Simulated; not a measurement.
# CH6BNOSi: vertical spin-state energies from a Python script

Aim: vertical spin-state energies, for CH6BNOSi, run from a script. SMILES: NB1OC[SiH2]1.

Computed with an electronic-structure code through its Python package. Level of theory: PBE0+D4/6-31G*.

### Step 1. The system

Bond lengths: N1–B2 1.459 Å, B2–O3 1.493 Å, O3–C4 1.426 Å, B2–Si5 1.956 Å, C4–Si5 1.819 Å, N1–H6 1.071 Å, N1–H7 1.081 Å, C4–H8 1.125 Å, C4–H9 1.041 Å, Si5–H10 1.500 Å, Si5–H11 1.470 Å. Angles (14 of 19 angles, heavy atoms first): N1–B2–O3 132.8°, N1–B2–Si5 129.7°, O3–B2–Si5 87.4°, B2–O3–C4 103.1°, O3–C4–Si5 95.0°, B2–Si5–C4 74.5°, B2–N1–H6 110.1°, B2–N1–H7 107.1°, O3–C4–H8 106.8°, O3–C4–H9 114.6°, Si5–C4–H8 109.5°, Si5–C4–H9 112.0°, B2–Si5–H10 112.1°, B2–Si5–H11 113.1°.

ch6bnosi.xyz, read by the script:

```xyz
11

N    -1.59870    1.26870    0.67840
B    -0.30910    0.69110    0.31310
O     0.52380    0.76820   -0.92350
C     1.10420   -0.53190   -1.00420
Si    0.34910   -1.13770    0.53590
H    -1.46120    2.05540    1.39260
H    -1.95670    1.81760   -0.18150
H     0.62720   -1.04630   -1.88350
H     2.14420   -0.54560   -0.96060
H     1.34970   -1.24520    1.64840
H    -0.70710   -2.15140    0.40540
```

### Step 2. The code

Input file ch6bnosi_spin.py:

```python
# -*- coding: utf-8 -*-
"""Vertical spin-state energies of CH6BNOSi."""

import dft as az

BASIS = "6-31G*"
XC = "pbe0"
VDW = "d4"

mol = az.Crystal.molecule_from_extxyz("ch6bnosi.xyz")

job = mol.calculation()
job = job.basis(gaussian=BASIS).functional(XC, dispersion=VDW)
job = job.scf(lower_state_search="light")
found = {}
for unpaired in [0, 2]:
    rep = job.spin("collinear", total=unpaired).run().report
    s = unpaired / 2
    found[unpaired] = rep["free_energy_ev"]
    print(f"2S+1 = {unpaired + 1}: E = {found[unpaired]:.5f} eV, <S^2> = {abs(rep['mean_field']['state']['spin_squared']):.3f} (pure state {s * (s + 1):.2f})")
lowest = min(found, key=found.get)
for unpaired, e in found.items():
    print(f"multiplicity {unpaired + 1}: {23.060548 * (e - found[lowest]):.1f} kcal/mol above the lowest")
```

### Step 3. The input behind the calls

The package turns the script's settings into the engine's input (first run):

```yaml
crystal:
  periodic: [false, false, false]
  atoms:
    - { symbol: "N", position_ang: [-1.5987, 1.2687, 0.6784] }
    - { symbol: B, position_ang: [-0.3091, 0.6911, 0.3131] }
    - { symbol: O, position_ang: [0.5238, 0.7682, -0.9235] }
    - { symbol: C, position_ang: [1.1042, -0.5319, -1.0042] }
    - { symbol: Si, position_ang: [0.3491, -1.1377, 0.5359] }
    - { symbol: H, position_ang: [-1.4612, 2.0554, 1.3926] }
    - { symbol: H, position_ang: [-1.9567, 1.8176, -0.1815] }
    - { symbol: H, position_ang: [0.6272, -1.0463, -1.8835] }
    - { symbol: H, position_ang: [2.1442, -0.5456, -0.9606] }
    - { symbol: H, position_ang: [1.3497, -1.2452, 1.6484] }
    - { symbol: H, position_ang: [-0.7071, -2.1514, 0.4054] }
basis:
  gaussian:
    orbitals: "6-31G*"
hamiltonian:
  xc: pbe0
  dispersion: d4
magnetization:
  spin_polarized: true
  initial_magnetization: 0.0
scf:
  lower_state_search: light
```

### Step 4. Launch

Command:

```console
$ python ch6bnosi_spin.py
```

The program printed:

```text
2S+1 = 1: E = -13215.31694 eV, <S^2> = 0.000 (pure state 0.00)
2S+1 = 3: E = -13211.63959 eV, <S^2> = 2.006 (pure state 2.00)
multiplicity 1: 0.0 kcal/mol above the lowest
multiplicity 3: 84.8 kcal/mol above the lowest
```

It took 10 s on 1 thread of Arm Neoverse V2, shared host; peak memory 0.29 GiB.

### Step 5. What changed from run to run

The engine's inputs for the other runs:

Run 2, against run 1:

```diff
@@ -23 +23 @@
-  initial_magnetization: 0.0
+  initial_magnetization: 2.0
```

### Step 6. Run by run

The 2 runs, in the order started:

| run | 2S+1 | energy from run 1 (eV) | <S²> | SCF cycles | CPU time (s) |
| --- | --- | --- | --- | --- | --- |
| 1 | 1 | 0.0000 | 0.00 | 15 | 4.8 |
| 2 | 3 | 3.6774 | 2.01 | 22 | 5.2 |

### Step 7. Outcome

```
        quantity             value
   runs compared                 2
          lowest  run 1 (2S+1 = 1)
next above it by          3.677 eV
```

In words: In order: multiplicity 1 (+0.00 eV) and multiplicity 3 (+3.68 eV), all at the one geometry. The geometry is a force-field or estimated start, not a minimum of this method, and the basis set is short of its limit. All parts are taken at fixed geometry, without zero-point energy.
